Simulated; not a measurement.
# FeNiPt2: what a guessed cell relaxes into, part 2 of 3

Aim: relax a trial structure of FeNiPt2 and see where it ends.

DFT PBE, scalar-relativistic, plane waves, PAW. Earlier steps stand in the parts before.

**4. Relaxation on the finer mesh**

The end of the coarse run is made exact in the group found at a tolerance of 0.06 Å and reduced to its primitive cell.

Input file input.yaml:

```yaml
crystal:
  lattice:
    - [4.4402456318, 0.0, 0.0]
    - [-2.2201228159, 3.8453655162, 0.0]
    - [0.0, 0.0, 4.4260310426]
  atoms:
    - { symbol: Fe, position: [0.0, 0.0, 0.0], spin: 2.81 }
    - { symbol: Ni, position: [0.0, 0.0, 0.5], spin: 1.18 }
    - { symbol: Pt, position: [0.3333333333, 0.6666666667, 0.0] }
    - { symbol: Pt, position: [0.6666666667, 0.3333333333, 0.0] }
basis:
  ecutwfc: 420
kpoints:
  mp_grid: { grid: [12, 12, 10] }
hamiltonian:
  xc: pbe
scf:
  occupations: { method: gaussian, width: 0.1 }
output:
  forces: true
  stress: true
  eigenvalues: true
  populations: true
magnetization:
  spin_polarized: true
relax:
  adjacent_minimum: "off"
  f_tol: 0.01
  max_steps: 80
  cell: { stress_tol: 0.05 }
```

Started as:

```sh
> dft run input.yaml --threads 1 --pin off --max-ram 2560MiB --backend cpu --events-out ev --progress --plain --runs-dir out
```

Standard output:

```text
Warning: RAYON_NUM_THREADS=1 ignored (pool sized by the plan → 1); use --threads N
Engine: dft, x86_64-unknown-linux-gnu
Pseudopotentials: kind: paw
Pseudopotential: Fe, paw, valence charge 16, recommended cutoff 420 eV (normal), Fe.paw
Pseudopotential: Ni, paw, valence charge 18, recommended cutoff 420 eV (normal), Ni.paw
Pseudopotential: Pt, paw, valence charge 18, recommended cutoff 420 eV (normal), Pt.paw
Functional definition: PBE
  parameter kappa = 0.804
  parameter beta = 0.06672455060314922
  exchange = pbe_x(kappa = kappa, mu = beta*pi^2/3)
  correlation = pbe_c(beta = beta)
Crystal: 4 atoms, lattice volume = 75.572 Å³
Basis set: ecut = 420 eV, 1509 PW (Γ), exchange–correlation on 60×60×60 points (8 copies of the dense FFT grid, shifted against one another)
Bands: 45, of which v1, the nominal top of the filled ones, is band 35 counted from 1 (34 counted from 0)
Symmetry: 24 space group operations
Space group: P6/mmm (ITA 191), of the structure as read, at distance tolerance 4.2e-5 Å
Magnetic group: BNS 191.233 (UNI 1463), of the structure as read, at distance tolerance 4.2e-5 Å
k-points: 114 of 1440
Non-local potential: Fe, projectors of the file, l = 0: 3, l = 1: 2, l = 2: 3, l = 3: 1
Non-local potential: Ni, projectors of the file, l = 0: 3, l = 1: 2, l = 2: 3, l = 3: 1
Non-local potential: Pt, projectors of the file, l = 0: 3, l = 1: 2, l = 2: 2, l = 3: 1
PAW form: soft (Blöchl's): semilocal exchange-correlation on the pseudo side does not see the compensation charge
PAW one-centre angular grid: Fe, 590 points (default); XC on 64 Gauss nodes
PAW one-centre angular grid: Ni, 590 points (default); XC on 64 Gauss nodes
PAW one-centre angular grid: Pt, 590 points (default); XC on 64 Gauss nodes
Initial density: superposition of atomic densities (chi_scale 0.1, normalization cell)
Starting moments: Σ|m| = 3.99 μB on 2 of 4 sites
Initial wavefunctions: pseudopotential atomic-orbital guess
Functional: x = pbe(κ = 0.804, μ = 0.2195149727645171), c = pbe(β = 0.06672455060314922)
SCF iter   1: F=—  HF=-35361.593814 eV  |F-HF|=—  |Δ(HF+E_count)|=         —  Δρ=5.61e-2 (↑4.92e-2 ↓5.61e-2)  dr2=9.99e0  dr2_m=1.06e-1  M=3.967 μB ∫|m|=4.080 μB  β_m=0.30  ethr=3.10e-3  ⟨swp⟩=6.0  Hψ=36987  notcnv=0  defer=20
Mixer restart at iter 1: flushing history
preconditioner: auto → Kerker (q_TF=auto, 2.694 Å⁻¹)  [metal: Δε(μ)=0.001 eV  Ē_g=7.044 eV  σ=0.100 eV  W_gap=0.01  n_scr=20 (ndim 8)  ℏωp=26.3 eV  f_vac=0.074  D(μ)=6.92/eV (n_scr^D=82)]
spin=Collinear: Kerker preconditioning applied to the charge; magnetization (m = ρ↑ − ρ↓) channel mixes plain (no charge-response kernel on spin).
SCF iter   2: F=—  HF=-35362.263436 eV  |F-HF|=—  |Δ(HF+E_count)|=   6.70e-1  Δρ=2.82e-2 (↑2.51e-2 ↓2.82e-2)  dr2=2.21e0  dr2_m=7.38e-2  M=4.014 μB ∫|m|=4.150 μB  β_m=0.42  ethr=3.10e-3  ⟨swp⟩=2.1  Hψ=16612  notcnv=0  defer=721
SCF iter   3: F=—  HF=-35362.836542 eV  |F-HF|=—  |Δ(HF+E_count)|=   5.73e-1  Δρ=2.02e-2 (↑1.57e-2 ↓2.02e-2)  dr2=8.64e-1  dr2_m=1.81e-2  M=3.931 μB ∫|m|=4.091 μB  β_m=0.41  ethr=3.10e-3  ⟨swp⟩=2.1  Hψ=14280  notcnv=0  defer=729
SCF iter   4: F=—  HF=-35363.092908 eV  |F-HF|=—  |Δ(HF+E_count)|=   2.56e-1  Δρ=7.97e-3 (↑6.22e-3 ↓7.97e-3)  dr2=1.91e-1  dr2_m=4.78e-3  M=3.928 μB ∫|m|=4.113 μB  β_m=0.70  ethr=1.23e-3  ⟨swp⟩=2.0  Hψ=14115  notcnv=0  defer=746
SCF iter   5: F=—  HF=-35363.117686 eV  |F-HF|=—  |Δ(HF+E_count)|=         —  Δρ=6.05e-3 (↑3.14e-3 ↓6.05e-3)  dr2=4.49e-2  dr2_m=6.21e-3  M=3.866 μB ∫|m|=4.068 μB  β_m=0.70  ethr=2.72e-4  ⟨swp⟩=2.1  Hψ=15809  notcnv=0  defer=739
Mixer restart at iter 5: flushing history
SCF iter   6: F=—  HF=-35363.129141 eV  |F-HF|=—  |Δ(HF+E_count)|=   1.15e-2  Δρ=8.12e-3 (↑4.64e-3 ↓8.12e-3)  dr2=8.07e-2  dr2_m=3.41e-3  M=3.908 μB ∫|m|=4.120 μB  β_m=0.49  ethr=6.42e-5  ⟨swp⟩=2.0  Hψ=20069  notcnv=0  defer=734
SCF iter   7: F=—  HF=-35363.120320 eV  |F-HF|=—  |Δ(HF+E_count)|=   8.82e-3  Δρ=1.62e-3 (↑1.11e-3 ↓1.62e-3)  dr2=7.52e-3  dr2_m=5.06e-4  M=3.887 μB ∫|m|=4.092 μB  β_m=0.69  ethr=6.42e-5  ⟨swp⟩=2.0  Hψ=20004  notcnv=0  defer=738
SCF iter   8: F=—  HF=-35363.122538 eV  |F-HF|=—  |Δ(HF+E_count)|=   2.22e-3  Δρ=2.29e-3 (↑1.02e-3 ↓2.29e-3)  dr2=7.46e-3  dr2_m=3.45e-4  M=3.902 μB ∫|m|=4.110 μB  β_m=0.66  ethr=1.07e-5  ⟨swp⟩=2.0  Hψ=12452  notcnv=0  defer=734
SCF iter   9: F=—  HF=-35363.122092 eV  |F-HF|=—  |Δ(HF+E_count)|=   4.45e-4  Δρ=1.18e-3 (↑1.18e-3 ↓8.32e-4)  dr2=1.84e-3  dr2_m=8.61e-5  M=3.902 μB ∫|m|=4.109 μB  β_m=0.60  ethr=1.07e-5  ⟨swp⟩=2.0  Hψ=17228  notcnv=0  defer=730
SCF iter  10: F=—  HF=-35363.122248 eV  |F-HF|=—  |Δ(HF+E_count)|=   1.56e-4  Δρ=5.10e-4 (↑2.85e-4 ↓5.10e-4)  dr2=3.96e-4  dr2_m=2.01e-5  M=3.898 μB ∫|m|=4.104 μB  β_m=0.80  ethr=2.63e-6  ⟨swp⟩=2.0  Hψ=16578  notcnv=0  defer=731
SCF iter  11: F=—  HF=-35363.122366 eV  |F-HF|=—  |Δ(HF+E_count)|=   1.18e-4  Δρ=1.21e-4 (↑6.70e-5 ↓1.21e-4)  dr2=2.24e-5  dr2_m=1.49e-6  M=3.898 μB ∫|m|=4.104 μB  β_m=0.80  ethr=5.66e-7  ⟨swp⟩=2.0  Hψ=13737  notcnv=0  defer=730
SCF iter  12: F=—  HF=-35363.122336 eV  |F-HF|=—  |Δ(HF+E_count)|=   2.99e-5  Δρ=5.81e-5 (↑3.87e-5 ↓5.81e-5)  dr2=2.40e-6  dr2_m=8.86e-7  M=3.898 μB ∫|m|=4.104 μB  β_m=0.90  ethr=3.21e-8  ⟨swp⟩=2.0  Hψ=13231  notcnv=0  defer=730
SCF iter  13: F=—  HF=-35363.122339 eV  |F-HF|=—  |Δ(HF+E_count)|=   2.87e-6  Δρ=8.07e-5 (↑2.93e-5 ↓8.07e-5)  dr2=6.16e-6  dr2_m=6.34e-7  M=3.898 μB ∫|m|=4.104 μB  β_m=0.90  ethr=3.43e-9  ⟨swp⟩=2.0  Hψ=14447  notcnv=0  defer=731
SCF iter  14: F=—  HF=-35363.122338 eV  |F-HF|=—  |Δ(HF+E_count)|=   4.75e-7  Δρ=1.95e-5 (↑1.11e-5 ↓1.95e-5)  dr2=6.88e-7  dr2_m=2.57e-8  M=3.898 μB ∫|m|=4.104 μB  β_m=0.81  ethr=3.43e-9  ⟨swp⟩=2.0  Hψ=15463  notcnv=0  defer=731
SCF iter  15: F=—  HF=-35363.122338 eV  |F-HF|=—  |Δ(HF+E_count)|=   5.12e-8  Δρ=1.93e-5 (↑8.20e-6 ↓1.93e-5)  dr2=3.92e-7  dr2_m=3.48e-8  M=3.898 μB ∫|m|=4.104 μB  β_m=0.73  ethr=9.82e-10  ⟨swp⟩=2.1  Hψ=12888  notcnv=0  defer=731
SCF iter  16: F=—  HF=-35363.122338 eV  |F-HF|=—  |Δ(HF+E_count)|=   9.14e-9  Δρ=1.30e-5 (↑3.33e-6 ↓1.30e-5)  dr2=1.54e-7  dr2_m=2.01e-8  M=3.898 μB ∫|m|=4.104 μB  β_m=0.86  ethr=5.60e-10  ⟨swp⟩=1.1  Hψ=10273  notcnv=0  defer=731
SCF iter  17: F=—  HF=-35363.122338 eV  |F-HF|=—  |Δ(HF+E_count)|=   4.99e-9  Δρ=4.21e-6 (↑1.13e-6 ↓4.21e-6)  dr2=1.88e-8  dr2_m=1.79e-9  M=3.898 μB ∫|m|=4.104 μB  β_m=0.75  ethr=2.20e-10  ⟨swp⟩=1.9  Hψ=11746  notcnv=0  defer=731
SCF iter  18: F=-35363.122338 eV  HF=-35363.122338 eV  |F-HF|=1.49e-8  |Δ(HF+E_count)|=  2.18e-10  Δρ=4.14e-6 (↑6.65e-7 ↓4.14e-6)  dr2=1.65e-8  dr2_m=2.40e-9  M=3.898 μB ∫|m|=4.104 μB  ethr=2.68e-11  ⟨swp⟩=8.3  Hψ=38642  notcnv=0
SCF 1 converged in 18 iterations: F = -35363.122338 eV  dr2 = 1.65e-8
relax step   1: F+E_penalty+E_count = -35363.12233825 eV  Δ(F+E_penalty+E_count) = +0.000e0 eV  max|allowed force component| = 1.110e-16 eV/Å  Δτ_max = 0.0000 Å  P = -0.227 GPa  Ω = 75.572 Å³  (18 SCF iters, dr2 threshold 1.00e-7 eV, accepted)
[... 16 lines left out ...]
relax step   2: F+E_penalty+E_count = -35363.12254358 eV  Δ(F+E_penalty+E_count) = -2.053e-4 eV  max|allowed force component| = 2.220e-16 eV/Å  Δτ_max = 0.0000 Å  P = +0.121 GPa  Ω = 75.404 Å³  energy of the carried Pulay correction = +7.702e-5 eV  (8 SCF iters, dr2 threshold 3.49e-7 eV, accepted)
[... 13 lines left out ...]
relax step   3: F+E_penalty+E_count = -35363.12254448 eV  Δ(F+E_penalty+E_count) = -9.009e-7 eV  max|allowed force component| = 2.591e-16 eV/Å  Δτ_max = 0.0000 Å  P = +0.010 GPa  Ω = 75.464 Å³  energy of the carried Pulay correction = +5.036e-5 eV  (8 SCF iters, dr2 threshold 6.03e-8 eV, accepted)
[... 16 lines left out ...]
relax step   4: F+E_penalty+E_count = -35363.12249141 eV  Δ(F+E_penalty+E_count) = +5.307e-5 eV  max|allowed force component| = 1.850e-16 eV/Å  Δτ_max = 0.0000 Å  P = +0.011 GPa  Ω = 75.464 Å³  stress off target by 2.79e-2 GPa  SCF on the basis re-selected at this cell (its energy is not comparable with the rows above)  (10 SCF iters)
basis re-selected at this cell: Δ(F+E_penalty+E_count) = +5.307e-5 eV, ΔP = +0.001 GPa vs the last step (what re-selecting the basis moved, of the pressure what is left beyond the Pulay correction that the steps carried, after the strain that the cell walked since its last selection, with what the two solves' SCF thresholds leave and, on support functions, any second-order correction that the steps lacked; it is no measure of the basis error at this ecutwfc). This SCF's stress stands 2.79e-2 GPa from its target on what of the cell is left free (relax.cell.stress_tol is 5.00e-2 GPa) and its largest allowed force component is 1.85e-16 eV/Å (relax.f_tol is 1.00e-2 eV/Å): within both
SCF converged after 10 iterations
Magnetization: 3.8947 μB (36.9473 up, 33.0527 down)
Absolute magnetization: 4.1014 μB (∫|ρ↑−ρ↓|, with the PAW one-centre terms)
Spin contamination: 0.1576 ħ² per cell (⟨S²⟩ above its minimum at these occupations)
Per-site moments (μB) at R_I (Å): [(2.495151841368415, 0.91312527060107), (1.0511947724426072, 0.91312527060107), (0.10666305075823919, 1.056575383877759), (0.10666305075823908, 1.056575383877759)]
Free energy (F): -35363.122491 eV
Harris-Foulkes:  -35363.122491 eV  (|F-HF|=0.00e0)
Internal energy: -35363.095555 eV  (E = F + TS)
E sigma→0 (E₀):  -35363.109023 eV
Entropy (-TS):   -0.026937 eV (-6.734 meV/atom)
Fermi energy:    13.079555 eV
--- Per-component energies (eV) ---
  E_band       = -1275.173519
  E_kinetic    = 1904.733566
  E_local      = -12035.622984  (includes V_loc(G=0)·N_el)
  E_nonlocal   = 1267.877759
  E_hartree    = 4935.018485
  E_xc         = -720.749421
  E_vxc        = -859.131798  (∫ρ·V_xc dr)
  E_paw        = -21915.818031  (= ΣΔE_a)
  E_vpaw       = -1423.068881  (= ΣTr[D̂ρ^β])
  E_aug_tail   = 0.001841  (compensation charges beyond the density's cutoff)
  E_ewald      = -8798.536770
  E_smearing   = -0.026937  (= −TS)
  E_closure    = -0.000000  (closes the sum)
  Σ components = -35363.122491   (vs F -35363.122491, Δ=0.00e0)
--- Forces (eV/Å), atoms counted from 1 ---
  atom   1  Fe     0.00000000    -0.00000000     0.00000000
  atom   2  Ni     0.00000000    -0.00000000     0.00000000
  atom   3  Pt    -0.00000000    -0.00000000    -0.00000000
  atom   4  Pt     0.00000000     0.00000000     0.00000000
  max |Σ_I F_I| component: 1.58e-30 eV/Å
--- Stress (GPa, compression-positive) ---
        0.002203      -0.000000      -0.000000
       -0.000000       0.002203      -0.000000
       -0.000000      -0.000000       0.027927
  P = ⅓ Tr σ = 0.0108 GPa (0.108 kbar)
--- Band table (eV; the first three rows and the last of 228) ---
  k-point 0 ↑: bands = ["-90.2578", "-84.9495", "-84.8974", "-75.4012", "-51.1881", "-50.4117", "-50.4117", "-41.5637", "-41.4132", "-41.4132", "-39.5560", "-39.5560", "-39.1584", "-39.1584", "-38.7710", "-38.6863", "5.1015", "8.4721", "9.3253", "9.3253", "9.3495", "9.3495", "9.6960", "9.6960", "9.7551", "9.9993", "9.9993", "10.4073", "10.4073", "11.7946", "11.7946", "12.0493", "12.0742", "12.0742", "12.6011", "12.6011", "12.7568", "14.4172", "17.5959", "19.4413", "19.4413", "20.4948", "20.4948", "20.5295", "21.0945"]
[... 3 lines left out ...]
--- Relaxed structure (3 steps of the walk, 3 accepted, 1 SCFs on fresh bases) ---
  F+E_penalty+E_count = -35363.12249141 eV   max|allowed force component| = 1.850e-16 eV/Å   (the final SCF, on the basis selected at the relaxed cell)
  cell:  # Å, volume = 75.4643 Å³
    - [4.436466053097864, -2.696910443517931e-34, 1.1461869384951207e-33]
    - [-2.218233026548932, 3.842092305010033, 1.0804769706961108e-35]
    - [1.1425176422803999e-33, 6.7206920134141164e-34, 4.427274039277916]
  atoms:
    - { symbol: Fe, position: [1.2881121286886417e-35, -1.1738541598066286e-35, 0.0] }
    - { symbol: Ni, position: [4.372706387761518e-35, 3.7302476633855095e-35, 0.49999999999999994] }
    - { symbol: Pt, position: [0.3333333333333333, 0.6666666666666667, -1.0691058840368783e-50] }
    - { symbol: Pt, position: [0.6666666666666667, 0.3333333333333333, 0.0] }
--- Löwdin populations: 4 sites ---
  site symbol       q [e]    m [muB]
     0     Fe     15.7717     2.6559
     1     Ni     17.5426     1.0489
     2     Pt     18.0780     0.1219
     3     Pt     18.0780     0.1219
  spilling = 0.007566 (of n_electrons = 70.000000)
```

Wall time 91 s (1 thread of AMD EPYC 9R45 (Zen 5), shared host); peak memory 0.84 GiB.

The steps of the relaxation:

| step | energy from step 1 (eV/cell) | largest force component (eV/Å) | pressure (GPa) | volume (Å³) |
| --- | --- | --- | --- | --- |
| 1 | 0.0000 | 0.0000 | -0.23 | 75.57 |
| 2 | -0.0002 | 0.0000 | 0.12 | 75.40 |
| 3 | -0.0002 | 0.0000 | 0.01 | 75.46 |
| 4 | -0.0002 | 0.0000 | 0.01 | 75.46 |

Step 1 is the start. Step 4 repeats the geometry before it on a plane-wave basis chosen anew for that cell, so its energy need not be comparable with the rows above.

|  | before | after | change |
| --- | --- | --- | --- |
| a (Å) | 4.440 | 4.436 | -0.1 % |
| b (Å) | 4.440 | 4.436 | -0.1 % |
| c (Å) | 4.426 | 4.427 | 0.0 % |
| volume (Å³/atom) | 18.89 | 18.87 | -0.1 % |
| shortest distance (Å) | 2.213 | 2.214 | 0.0 % |
| space group (0.01 Å) | P6/mmm | P6/mmm | same |

Forces and stress were held to the start's 24 operations: a distortion of lower symmetry was not tested.

Site by site:

| atom | moment in the atom's sphere (μB) | Löwdin electrons |
| --- | --- | --- |
| Fe1 | 2.50 | 15.77 |
| Ni2 | 1.05 | 17.54 |
| Pt3 | 0.11 | 18.08 |
| Pt4 | 0.11 | 18.08 |

The Löwdin counts miss 0.53 of the 70 electrons, which the atomic orbitals do not span, so they are no charges.

(Continued in part 3 of 3.)
